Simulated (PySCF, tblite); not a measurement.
# Potassium Bromide (KBr): isotopologues and vibrational averages

Aim: rotational constants, zero-point energies and shieldings of isotopologues of Potassium Bromide (KBr) (`[K][Br]`).

Computed with tblite 0.8.0 (tight binding) and PySCF 2.14.0 (DFT, with response routines of our own); each step states its level. Atoms count from 0 throughout.

## 1. The molecule as given

2 atoms, charge 0, multiplicity 1; geometry from: force field or distance geometry start.

Bonds of the start (Å): K0–Br1 2.94.

## 2. GFN2-xTB relaxation, lowest of a short conformer search

What the job is given:

```
{"job": {"xc": "GFN2-xTB", "basis": "xTB", "kind": "relax"}, "charge": 0, "multiplicity": 1}
K      1.473400    -0.012200    -0.010600
Br    -1.462300     0.017300    -0.046000
```

Command:

```sh
> OMP_NUM_THREADS=1 python ens_run.py task.json out
```

This one command runs the whole study; its stages follow in the order run.

The program printed:

```text
step      E/eV     max force
  0    -118.53276    0.235
  1    -118.53429    0.221
  2    -118.54390    0.075
  3    -118.54470    0.015
  4    -118.54474    0.001
```

Hardware: 1 thread of Intel Xeon Platinum 8488C, shared host.

Gain 0.012 eV; displacement 0.05 Å root mean square.

## 3. Tight optimisation and Hessian

What the job is given:

```
{"job": {"xc": "PBE0", "basis": "pcSseg-2", "grid": 2, "temperatures": [200, 300], "kind": "geom"}, "charge": 0, "multiplicity": 1}
K      1.425987    -0.011758    -0.011136
Br    -1.414959     0.016831    -0.045459
```

The program printed:

```text
step   0  E = -86362.2207193 eV  max force = 0.07418
step   1  E = -86362.2212190 eV  max force = 0.03464
step   2  E = -86362.2213474 eV  max force = 0.00118
step   3  E = -86362.2213474 eV  max force = 0.00118
step   4  E = -86362.2213475 eV  max force = 0.00091
harmonic wavenumbers (cm-1): 218.4
```

Wall time 41 s (1 thread of Intel Xeon Platinum 8488C, shared host); peak memory 0.58 GiB.

## 4. Displacements along the modes, parent

What the job is given:

```
{"job": {"xc": "PBE0", "basis": "pcSseg-2", "grid": 2, "temperatures": [200, 300], "kind": "vib", "mass_numbers": [39, 79]}, "charge": 0, "multiplicity": 1}
K      1.417614    -0.011674    -0.011237
Br    -1.406586     0.016747    -0.045357
```

The program printed:

```text
mode    cm-1    km/mol   phi_rrr   E(+)/cm-1  E(-)/cm-1
  1    218.43    38.31     -64.4      36.98      41.68
```

Run time: 7.9 s. Hardware: 1 thread of Intel Xeon Platinum 8488C, shared host; peak memory 0.6 GiB.

## 5. Displacements along the modes, 81Br at atom 1

What the job is given:

```
{"job": {"xc": "PBE0", "basis": "pcSseg-2", "grid": 2, "temperatures": [200, 300], "kind": "vib", "mass_numbers": [39, 81]}, "charge": 0, "multiplicity": 1}
K      1.417614    -0.011674    -0.011237
Br    -1.406586     0.016747    -0.045357
```

The program printed:

```text
mode    cm-1    km/mol   phi_rrr   E(+)/cm-1  E(-)/cm-1
  1    217.54    38.00     -64.0      36.83      41.51
```

Wall time 8 s (1 thread of Intel Xeon Platinum 8488C, shared host); peak memory 0.6 GiB.

## 6. Vibrational averages by isotopologue

What the job is given:

```
{"job": {"xc": "PBE0", "basis": "pcSseg-2", "grid": 2, "temperatures": [200, 300], "kind": "iso"}, "charge": 0, "multiplicity": 1}
K      1.417614    -0.011674    -0.011237
Br    -1.406586     0.016747    -0.045357
```

The program printed:

```text
parent
  Be/MHz None 2428.446 2428.446
  B0/MHz None 2421.406 2421.406
  ZPE/cm-1 109.2
  <sigma>(0 K)/ppm 1231.882 2822.290
81Br at atom 1
  Be/MHz None 2408.627 2408.627
  B0/MHz None 2401.671 2401.671
  ZPE/cm-1 108.8
  <sigma>(0 K)/ppm 1231.880 2822.286
```

1 thread of Intel Xeon Platinum 8488C, shared host; peak memory 0.6 GiB.

Rotational constants (MHz) at equilibrium and in the ground state:

```csv
isotopologue,Be,B0,zero-point change (cm⁻¹)
parent,2428.4,2421.4,0.0
81Br at atom 1,2408.6,2401.7,-0.5
```

Shieldings of the first species (ppm): at equilibrium, the vibrational parts at 0 K, and the averages:

```csv
atom,equilibrium,anharmonic,harmonic,0 K,200 K,300 K
K0,1231.44,0.75,-0.31,1231.88,1232.47,1232.90
Br1,2821.29,2.07,-1.08,2822.29,2823.79,2824.83
```

Isotope effects on the shieldings at 0 K (ppb; positive means more shielded):

```csv
atom,81Br at atom 1
K0,-2
Br1,-4
```

## 7. What came out

| quantity | value |
| --- | --- |
| point group | C∞v |
| B0 of the first species | 2421.4 MHz |
| zero-point energy | 109 cm⁻¹ |
| zero-point change of σ(Br1) | +1.00 ppm |

Zero-point motion changes the shielding of Br1 most, by +1.00 ppm. The largest secondary isotope effect is -2 ppb on K0, 1 bond from the change (81Br at atom 1). The job flags a low mode; perturbation theory is less sure for low modes. Spin-orbit coupling is left out, which matters at and beside the heavy atoms.
